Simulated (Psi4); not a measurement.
# DLPNO-MP2/aug-cc-pVDZ (density fitting with def2-universal-jkfit, density fitting for correlation, pno convergence very_tight, sweep point 4) run of Br2 (bromine)

What is the energy change on altering one bond length of Br2 (bromine) at DLPNO-MP2/aug-cc-pVDZ (density fitting with def2-universal-jkfit, density fitting for correlation, pno convergence very_tight, sweep point 4)? The job is set up through a Python script.

The results are computed with Psi4 1.11.

## 1. The system as given

Br2: 2 atoms, total charge 0, spin state singlet. As SMILES, `BrBr`. The shape is that of a PBE0-D4/def2-TZVP optimisation.

Bond lengths: Br1–Br2 2.281 Å.

## 2. A single-point energy at DLPNO-MP2/aug-cc-pVDZ (density fitting with def2-universal-jkfit, density fitting for correlation, pno convergence very_tight, sweep point 4)

job.py

```python
import psi4

psi4.set_memory(1600000000)
psi4.set_num_threads(1)
psi4.core.set_output_file('br2.out', False)

molecule = psi4.geometry("""
0 1
Br     1.83866572    -0.61489798     0.94206627
Br    -1.83866572     0.61489798    -0.94206627
units au
symmetry c1
""")

psi4.set_options({
    'basis': 'aug-cc-pVDZ',
    'puream': True,
    'scf_type': 'df',
    'num_frozen_docc': 18,
    'pno_convergence': 'very_tight',
    'df_basis_scf': 'def2-universal-jkfit',
})

E, wfn = psi4.energy('dlpno-mp2', return_wfn=True)
print(f'dlpno-mp2 energy: {E:.10f} Eh')
```

Command:

```
$ python job.py
```

br2.out, cut to the lines that bear on the results:

```text
[...]
  Running in c1 symmetry.
[...]
  Nuclear repulsion =  284.153757506776344
[...]
  Multiplicity = 1
[...]
  Nalpha       = 35
  Nbeta        = 35
[...]
    Number of basis functions: 72
[...]
   @DF-RHF iter   1: -5144.64554737482558   -3.34037e+00   8.84754e-03 ADIIS/DIIS
[...]
    Orbital Energies [Eh]
    ---------------------
    Doubly Occupied:
       1A   -490.119818     2A   -490.119818     3A    -65.255457
       4A    -65.255451     5A    -58.612799     6A    -58.612799
       7A    -58.610514     8A    -58.610514     9A    -58.610514
      10A    -58.610514    11A     -9.905683    12A     -9.905662
      13A     -7.521008    14A     -7.520858    15A     -7.508146
      16A     -7.508146    17A     -7.508128    18A     -7.508128
      19A     -3.259527    20A     -3.257386    21A     -3.253300
      22A     -3.253300    23A     -3.252586    24A     -3.252586
      25A     -3.238041    26A     -3.238041    27A     -3.237996
      28A     -3.237996    29A     -1.111489    30A     -0.954163
      31A     -0.539824    32A     -0.508191    33A     -0.508191
      34A     -0.408347    35A     -0.408347
[...]
  @DF-RHF Final Energy: -5144.76071224758562
   => Energetics <=
    Nuclear Repulsion Energy =            284.1537575067763441
    One-Electron Energy =               -7729.3824091808064622
    Two-Electron Energy =                2300.4679394264453549
    Total Energy =                      -5144.7607122475856158
[...]
 Multipole Moments:
 ------------------------------------------------------------------------------------
     Multipole            Electronic (a.u.)      Nuclear  (a.u.)        Total (a.u.)
 ------------------------------------------------------------------------------------
 L = 1.  Multiply by 2.5417464519 to convert [e a0] to [Debye]
 Dipole X            :         -0.0000000            0.0000000           -0.0000000
 Dipole Y            :          0.0000000            0.0000000            0.0000000
 Dipole Z            :         -0.0000000            0.0000000           -0.0000000
 Magnitude           :                                                    0.0000000
[...]
  @LMP2 iter   6:  -0.276133693446 -4.685e-08  4.594e-07
[...]
```

Standard output:

```text
dlpno-mp2 energy: -5145.0368459428 Eh
```

It took 9.3 s on 1 thread of Intel Xeon at 2.70GHz, shared host; peak memory 0.29 GiB.

## 3. The distorted shape

calc.py

```python
import psi4

psi4.set_memory('1600 MB')
psi4.set_num_threads(1)
psi4.set_output_file('psi4.out', False)

mol = psi4.geometry("""
Br     4.78060647    -1.59875932     2.44941009
Br    -1.83866572     0.61489798    -0.94206627
units au
symmetry c1
""")

psi4.set_options(dict(basis='aug-cc-pVDZ', puream=True, scf_type='df', num_frozen_docc=18, pno_convergence='very_tight', df_basis_scf='def2-universal-jkfit'))

result, w = psi4.energy("dlpno-mp2", molecule=mol, return_wfn=True)
print('E =', round(result, 9))
```

Command:

```
$ python calc.py
```

psi4.out, cut to the lines that bear on the results:

```text
[...]
  Running in c1 symmetry.
[...]
  Nuclear repulsion =  157.861408204237733
[...]
  Multiplicity = 1
[...]
  Nalpha       = 35
  Nbeta        = 35
[...]
    Number of basis functions: 72
[...]
   @DF-RHF iter   1: -5144.46881136248248   -3.68552e+00   8.92775e-03 DIIS/ADIIS
[...]
    Orbital Energies [Eh]
    ---------------------
    Doubly Occupied:
       1A   -490.138991     2A   -490.138991     3A    -65.272639
       4A    -65.272638     5A    -58.630352     6A    -58.630352
       7A    -58.627690     8A    -58.627690     9A    -58.627690
      10A    -58.627690    11A     -9.919560    12A     -9.919560
      13A     -7.534807    14A     -7.534806    15A     -7.521340
      16A     -7.521340    17A     -7.521339    18A     -7.521339
      19A     -3.272558    20A     -3.272514    21A     -3.267071
      22A     -3.267071    23A     -3.267054    24A     -3.267054
      25A     -3.250730    26A     -3.250730    27A     -3.250729
      28A     -3.250729    29A     -1.014133    30A     -1.006590
      31A     -0.460215    32A     -0.460215    33A     -0.456077
      34A     -0.456077    35A     -0.374147
[...]
  @DF-RHF Final Energy: -5144.60177971017856
   => Energetics <=
    Nuclear Repulsion Energy =            157.8614082042377333
    One-Electron Energy =               -7476.0613630068819475
    Two-Electron Energy =                2173.5981750924656808
    Total Energy =                      -5144.6017797101785618
[...]
 Multipole Moments:
 ------------------------------------------------------------------------------------
     Multipole            Electronic (a.u.)      Nuclear  (a.u.)        Total (a.u.)
 ------------------------------------------------------------------------------------
 L = 1.  Multiply by 2.5417464519 to convert [e a0] to [Debye]
 Dipole X            :          0.0000003            0.0000000            0.0000003
 Dipole Y            :         -0.0000000            0.0000000           -0.0000000
 Dipole Z            :          0.0000000            0.0000000            0.0000000
 Magnitude           :                                                    0.0000003
[...]
  @LMP2 iter   7:  -0.337255584871 -2.345e-07  8.322e-07
[...]
```

On the terminal:

```text
E = -5144.939035297
```

It took 9.3 s on 1 thread of Intel Xeon at 2.70GHz, shared host; peak memory 0.29 GiB.

## 4. Summary of results

Level: DLPNO-MP2/aug-cc-pVDZ (density fitting with def2-universal-jkfit, density fitting for correlation, pno convergence very_tight, sweep point 4), 18 core orbitals frozen.

```
                                                           quantity           value
                                          first shape: total energy  -5145.03685 Eh
                   first shape: HOMO energy (Hartree–Fock orbitals)       -11.11 eV
                   first shape: LUMO energy (Hartree–Fock orbitals)        -0.25 eV
                 first shape: HOMO–LUMO gap (Hartree–Fock orbitals)        10.86 eV
          first shape: correlation energy (18 core orbitals frozen)      -276.1 mEh
                                      distorted shape: total energy  -5144.93904 Eh
               distorted shape: HOMO energy (Hartree–Fock orbitals)       -10.18 eV
               distorted shape: LUMO energy (Hartree–Fock orbitals)        -5.54 eV
             distorted shape: HOMO–LUMO gap (Hartree–Fock orbitals)         4.64 eV
      distorted shape: correlation energy (18 core orbitals frozen)      -337.3 mEh
energy change with the Br1–Br2 bond stretched from 2.281 to 4.106 Å        2.662 eV
```

What this shows: One bond (distorted shape) is far stretched, which a spin-restricted single reference describes badly; perturbation theory on it can break down and give far too much correlation. With the Br1–Br2 bond stretched from 2.281 to 4.106 Å the energy rises by 2.66 eV (257 kJ/mol). The first shape isn't relaxed at this level, so the change isn't measured from a minimum. A restricted reference can't describe the breaking bond well at this length.
